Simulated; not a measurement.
# NaGeH (singlet): the correlation ladder at distance Ge1–Na2 = 2.666 Å, 6-31G

The task here is to estimate one member of a computed series from the others.

Method: 6-31G, core rule «outside noble gas», up to 19 orbitals frozen; program: unnamed code, Gaussian basis.

To be run: UHF; CCSD(T) on RHF; CCSD(T) on UHF; BCCD(T) on RHF; CISD; CCSDT(Q) on RHF; CCSDT(Q) on UHF; CCSDTQ on RHF; CASSCF and MRCISD+Q, 2 electrons in 2 orbitals; CASSCF and NEVPT2, 2 electrons in 2 orbitals; Full CI.

38 further runs of the same task are left out: 23 for a known fault of the program, 14 that didn't finish, 1 set aside as unsound or not needed. Runs told in other sessions of the task aren't counted.

## What is computed

The geometry derives from a PBE0/def2-TZVP stationary point (not a proven minimum). One bond is set to the value named and the two fragments are kept rigid. No spin-orbit coupling is included. The filled d shell of Ge may be among the frozen orbitals whatever the setting's name suggests.

3 atoms, charge 0, spin multiplicity 1.

Atoms are counted from 1 here; the program's logs count them from 0.

Bond lengths: Ge1–Na2 2.666 Å, Ge1–H3 1.609 Å. Angles: Na2–Ge1–H3 85.8°.

Set-up of the first run:

File in.yaml:

```yaml
crystal:
  periodic: [false, false, false]
  atoms:
    - {symbol: Ge, position_ang: [0.000000, -0.026079, 0.635145]}
    - {symbol: Na, position_ang: [0.000000, 0.013121, -2.030567]}
    - {symbol: H, position_ang: [0.000000, 1.580188, 0.541015]}
basis:
  gaussian: {orbitals: 6-31G}
magnetization: {spin_polarized: true, initial_magnetization: 0}
hamiltonian: {xc: hf}
output: {orbitals: {seedname: orbitals}}
```

The run is started by

```bash
$ dft run in.yaml --threads 1 --pin off --events-out ev --progress --plain --max-ram 2393MiB
```

Steps of the session up to this table: UHF; CCSD(T) on RHF; CCSD(T) on UHF; BCCD(T) on RHF; CISD; CCSDT(Q) on RHF; CCSDT(Q) on UHF; CCSDTQ on RHF; CASSCF and MRCISD+Q, 2 electrons in 2 orbitals; CASSCF and NEVPT2, 2 electrons in 2 orbitals; Full CI.

One table of the session follows, with a row left open; its other results are not shown here.

| method | from FCI (meV) |
| --- | --- |
| RHF | +1883.1 |
| RMP2 | +591.5 |
| CISD | +152.9 |
| RCCSD | +58.7 |
| RCCSD(T) | +16.9 |
| BCCD(T) | ? |
| RCCSDT | +6.5 |
| RCCSDT(Q) | +1.6 |
| RCCSDTQ | +0.1 |
| CASSCF pair | +1432.7 |
| MRCISD pair | +96.0 |
| MRCISD+Q pair | -22.3 |
| FCI | 0 |

Q: Estimate the row for BCCD(T) from the others.

As computed: from FCI (meV): +18.7. In the column «from FCI (meV)» it lies between RCCSD(T) (+16.9) and RCCSD (+58.7).

Not comparable, so not listed: CASSCF and NEVPT2, 2 electrons in 2 orbitals (they don't share determinant, frozen orbitals or solution with the rows shown, or repeat one).

To keep in mind: Left out of the table: UHF, UMP2, UCCSD, UCCSD(T), UCCSDT, UCCSDT(Q) (another determinant or state than the rows shown). MRCISD+Q pair falls below full CI: the +Q correction isn't variational, and the cores differ from full CI's. Warnings in the runs' records: large orbital response, passed over end.

Cost: 11 timed runs behind this (inputs of 3 atoms) took 1.1 to 18 s of wall time each (median 2.2 s), on one thread of Intel Xeon Platinum 8581C. For example: BCCD(T)/6-31G, 1.5 s; CCSD(T)/6-31G (2 runs), 1.7 to 12 s each; CCSDTQ/6-31G, 8 s; CCSDT(Q)/6-31G (2 runs), 2.3 to 18 s each. This isn't a like-for-like benchmark. The hosts were shared, and the program was a development build.
